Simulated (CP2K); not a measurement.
# GaSi2H6F (SMILES [F][Ga]([SiH3])[SiH3]) at PM6

Aim: the energy difference between two shapes of GaSi2H6F at PM6, from 2 runs. 

The calculation is run with CP2K 2026.2.

6 further runs of the same task are left out: 2 that didn't finish, 4 set aside as unsound or not needed.

## 1. The structure to begin with

GaSi2H6F has 10 atoms, charge 0, and is taken as a singlet. As SMILES, `[F][Ga]([SiH3])[SiH3]`. Geometry: a rough force-field guess.

Bond lengths: F1–Ga2 1.806 Å, Ga2–Si3 1.896 Å, Ga2–Si4 1.696 Å, Si3–H5 1.465 Å, Si3–H6 1.463 Å, Si3–H7 1.476 Å, Si4–H8 1.460 Å, Si4–H9 1.525 Å, Si4–H10 1.400 Å. Some angles: F1–Ga2–Si3 120.1°, F1–Ga2–Si4 133.5°, Si3–Ga2–Si4 102.8°, Ga2–Si3–H5 85.0°, Ga2–Si3–H6 95.4°, Ga2–Si3–H7 140.6°, Ga2–Si4–H8 79.5°, Ga2–Si4–H9 89.7°, Ga2–Si4–H10 149.4°, H5–Si3–H6 112.2°.

## 2. Energy and forces at PM6

molecule.xyz

```xyz
10

F     -1.332000    -1.661100     1.281600
Ga    -0.236800    -0.631100     0.281100
Si    -0.961400     0.707500    -0.849100
Si     1.383500    -0.153800     0.438400
H     -1.537400    -0.414000    -1.595300
H     -1.889700     1.242100     0.147400
H     -0.530500     1.778600    -1.768600
H      1.551900    -1.577100     0.158000
H      1.167300     0.056000     1.933200
H      2.468200     0.601800    -0.023700
```

calc.inp

```
&FORCE_EVAL
 METHOD Quickstep
 &DFT
  &QS
   METHOD PM6
   EPS_DEFAULT 1.0E-10
   &SE
    &COULOMB
     CUTOFF [angstrom] 50
     RC_RANGE [angstrom] 0
    &END COULOMB
    &EXCHANGE
     CUTOFF [angstrom] 50
     RC_RANGE [angstrom] 0
    &END EXCHANGE
   &END SE
  &END QS
  &POISSON
   PERIODIC NONE
   POISSON_SOLVER ANALYTIC
  &END POISSON
  &SCF
   SCF_GUESS ATOMIC
   EPS_SCF 1.0E-06
   MAX_SCF 40
   &OT
    MINIMIZER CG
    PRECONDITIONER FULL_SINGLE_INVERSE
   &END OT
   &OUTER_SCF
    EPS_SCF 1.0E-06
    MAX_SCF 10
   &END OUTER_SCF
  &END SCF
  &PRINT
   &MOMENTS
    PERIODIC F
    REFERENCE COM
    MAX_MOMENT 1
   &END MOMENTS
   &MO_CUBES
    NLUMO 3
    NHOMO -1
    WRITE_CUBE F
   &END MO_CUBES
   &HIRSHFELD OFF
   &END HIRSHFELD
  &END PRINT
 &END DFT
 &SUBSYS
  &CELL
   ABC 16.4 15.4 15.7
   PERIODIC NONE
  &END CELL
  &TOPOLOGY
   COORD_FILE_NAME molecule.xyz
   COORD_FILE_FORMAT XYZ
   &CENTER_COORDINATES
   &END CENTER_COORDINATES
  &END TOPOLOGY
 &END SUBSYS
 &PRINT
  &FORCES ON
  &END FORCES
 &END PRINT
&END FORCE_EVAL

&GLOBAL
 PROJECT calc
 RUN_TYPE ENERGY_FORCE
 PRINT_LEVEL MEDIUM
&END GLOBAL
```

Started as:

```console
$ OMP_NUM_THREADS=1 cp2k.psmp -i calc.inp -o calc.out
```

Log:

```text
CP2K| version string:                                       CP2K version 2026.2
[...]
 GLOBAL| Method name                                                        CP2K
[...]
 GLOBAL| Run type                                                   ENERGY_FORCE
[...]
                             - Atoms:                                         10
[...]
                             - Spherical basis functions:                     32
[...]
 Number of electrons:                                                         24
[...]
     1 OT CG       0.80E-01    0.0     0.30493929       -23.8017820797 -2.38E+01
[...]
     2 OT CG       0.11E+00    0.0     0.00000065       -27.8543203285 -2.53E-11
  *** SCF run converged in     2 steps ***
  Core-core repulsion energy [eV]:                           1121.47523333703134
  Core Hamiltonian energy [eV]:                             -1192.26894392076179
  Two-electron integral energy [eV]:                        -1374.32178387583690
  Electronic energy [eV]:                                   -1879.42983585868024
  Total energy [eV]:                                         -757.95460252164889
  Atomic reference energy [eV]:                               756.29425310939416
  Heat of formation [kcal/mol]:                               -38.28857007256083
[...]
 SE_DIPOLE| Moment [Debye]         -3.06912288      -3.32179987       2.06441416
 SE_DIPOLE| Derivative [a.u.]       0.00000000       0.00000000       0.00000000
 *** WARNING in qs_scf_post_se.F:140 :: Printing of MO cube files not ***
 *** implemented for Semi-Empirical method.                           ***
 ENERGY| Total FORCE_EVAL ( QS ) energy [hartree]            -27.854320328488356
 FORCES| Atomic forces [hartree/bohr]
 FORCES|   Atom     x               y               z               |f|
 FORCES|      1  4.39959754E-03 -9.03683737E-04 -3.32128190E-03   5.58605552E-03
 FORCES|      2 -7.54991701E-02 -1.57267127E-02 -2.54691294E-02   8.12165669E-02
 FORCES|      3 -1.88221026E-02 -1.72881604E-02  4.42236543E-05   2.55568776E-02
 FORCES|      4  5.06501006E-02  2.35699359E-02  6.00063679E-02   8.19862108E-02
 FORCES|      5 -2.46308764E-02  4.04331426E-03 -2.72932225E-02   3.69857872E-02
 FORCES|      6 -1.47425870E-02  1.70766246E-02 -1.76771068E-04   2.25607231E-02
 FORCES|      7  9.74686175E-03  1.27716980E-03  1.81101699E-03   9.99561200E-03
 FORCES|      8  1.88987237E-02 -3.55293675E-02  2.94120846E-04   4.02440582E-02
 FORCES|      9  3.31095458E-02  5.49195376E-03  8.91121012E-03   3.47248217E-02
 FORCES|     10  1.68899068E-02  1.79889260E-02 -1.48065347E-02   2.87767941E-02
 FORCES| Sum    -3.60822483E-16 -5.82867088E-16  5.51642065E-16
 FORCES| Total atomic force                                       8.79906742E-16
[...]
```

It took 1.7 s on 1 thread of Arm Neoverse N1, shared host; peak memory 0.14 GiB.

## 3. The distorted shape, same level

molecule.xyz

```xyz
10

F     -1.311968    -1.630025     1.285828
Ga    -0.239592    -0.631706     0.275490
Si    -0.942058     0.726222    -0.823876
Si     1.379088    -0.189624     0.418415
H     -1.555201    -0.383183    -1.524336
H     -1.900940     1.263531     0.138935
H     -0.520715     1.775394    -1.776465
H      1.562895    -1.588848     0.199353
H      1.164058     0.042241     1.938058
H      2.484565     0.590775    -0.008691
```

molecule.inp

```
&GLOBAL
    PROJECT molecule
    RUN_TYPE ENERGY_FORCE
    PRINT_LEVEL MEDIUM
&END

&FORCE_EVAL
    METHOD QS
    &DFT
        CHARGE 0
        MULTIPLICITY 1
        &QS
            METHOD PM6
            EPS_DEFAULT 1.0E-10
            &SE
                &COULOMB
                    CUTOFF [angstrom] 50
                    RC_RANGE [angstrom] 0
                &END
                &EXCHANGE
                    CUTOFF [angstrom] 50
                    RC_RANGE [angstrom] 0
                &END
            &END
        &END
        &POISSON
            PERIODIC NONE
            POISSON_SOLVER ANALYTIC
        &END
        ! SCF settings
        &SCF
            SCF_GUESS ATOMIC
            EPS_SCF 1.0E-06
            MAX_SCF 40
            &OT ON
                MINIMIZER CG
                PRECONDITIONER FULL_SINGLE_INVERSE
            &END
            &OUTER_SCF
                EPS_SCF 1.0E-06
                MAX_SCF 10
            &END
        &END
        ! extra output
        &PRINT
            &MOMENTS
                PERIODIC F
                REFERENCE COM
                MAX_MOMENT 1
            &END
            &MO_CUBES
                NLUMO 3
                NHOMO -1
                WRITE_CUBE F
            &END
            &HIRSHFELD OFF
            &END
        &END
    &END
    ! atoms, cell and kinds
    &SUBSYS
        &CELL
            ABC [angstrom] 16.4 15.4 15.7
            PERIODIC NONE
        &END
        &TOPOLOGY
            COORD_FILE_NAME molecule.xyz
            COORD_FILE_FORMAT XYZ
            &CENTER_COORDINATES
            &END
        &END
    &END
    ! extra output
    &PRINT
        &FORCES ON
        &END
    &END
&END
```

Started as:

```console
$ OMP_NUM_THREADS=1 cp2k.psmp -i molecule.inp -o molecule.out
```

Log:

```text
CP2K| version string:                                       CP2K version 2026.2
[...]
 GLOBAL| Method name                                                        CP2K
[...]
 GLOBAL| Run type                                                   ENERGY_FORCE
[...]
                             - Atoms:                                         10
[...]
                             - Spherical basis functions:                     32
[...]
 Number of electrons:                                                         24
[...]
     1 OT CG       0.80E-01    0.0     0.30508746       -23.7901968514 -2.38E+01
[...]
    29 OT CG       0.19E+00    0.0     0.00000075       -27.8507739296 -5.11E-11
  *** SCF run converged in    29 steps ***
  Core-core repulsion energy [eV]:                           1127.18373736254921
  Core Hamiltonian energy [eV]:                             -1193.34905717406946
  Two-electron integral energy [eV]:                        -1383.38556057871506
  Electronic energy [eV]:                                   -1885.04183746342733
  Total energy [eV]:                                         -757.85810010087778
  Atomic reference energy [eV]:                               756.29425310939416
  Heat of formation [kcal/mol]:                               -36.06317120615841
[...]
 SE_DIPOLE| Moment [Debye]         -2.27174390      -3.76097237       2.04567819
 SE_DIPOLE| Derivative [a.u.]       0.00000000       0.00000000       0.00000000
 *** WARNING in qs_scf_post_se.F:140 :: Printing of MO cube files not ***
 *** implemented for Semi-Empirical method.                           ***
 ENERGY| Total FORCE_EVAL ( QS ) energy [hartree]            -27.850773929636294
 FORCES| Atomic forces [hartree/bohr]
 FORCES|   Atom     x               y               z               |f|
 FORCES|      1 -5.57499642E-03 -7.70058255E-03  7.34812699E-03   1.20155952E-02
 FORCES|      2 -8.63526156E-02 -4.08642280E-03 -2.65784044E-02   9.04427148E-02
 FORCES|      3 -2.30414911E-02  1.17809216E-02  1.44560771E-02   2.96425133E-02
 FORCES|      4  7.16046014E-02  8.38445352E-03  4.26799413E-02   8.37800418E-02
 FORCES|      5 -1.91177614E-02 -1.15290967E-02 -2.36777349E-02   3.25429562E-02
 FORCES|      6 -1.80808507E-02  2.33921791E-02 -5.95477616E-03   3.01590876E-02
 FORCES|      7  9.34231554E-03  4.70584444E-04  1.28888276E-03   9.44253823E-03
 FORCES|      8  4.68843789E-02 -3.86712786E-02  3.62710713E-03   6.08832381E-02
 FORCES|      9  1.36399960E-02  1.62879078E-03 -1.03617282E-03   1.37759248E-02
 FORCES|     10  1.06964234E-02  1.63304512E-02 -1.21530470E-02   2.29955140E-02
 FORCES| Sum     4.71844785E-16  4.30211422E-16 -1.38777878E-16
 FORCES| Total atomic force                                       6.53436048E-16
[...]
```

Wall time 1.5 s (1 thread of Arm Neoverse N1, shared host); peak memory 0.14 GiB.

## 4. Outcome

At PM6:

```
                                                  quantity           value
                                 first shape: total energy    -27.85432 Eh
                                first shape: dipole moment          4.97 D
    first shape: heat of formation at this unrelaxed shape  -38.3 kcal/mol
                     first shape: largest force on an atom      4.216 eV/Å
                             distorted shape: total energy    -27.85077 Eh
                            distorted shape: dipole moment          4.85 D
distorted shape: heat of formation at this unrelaxed shape  -36.1 kcal/mol
                 distorted shape: largest force on an atom      4.651 eV/Å
                    energy change with the atoms displaced        0.097 eV
```

What this shows: With the atoms displaced the energy rises by 0.10 eV (9.3 kJ/mol). The first shape isn't relaxed at this level, so the change isn't measured from a minimum. The largest force (first shape) is 4.22 eV/Å: the shape isn't a stationary point for this species at this level.
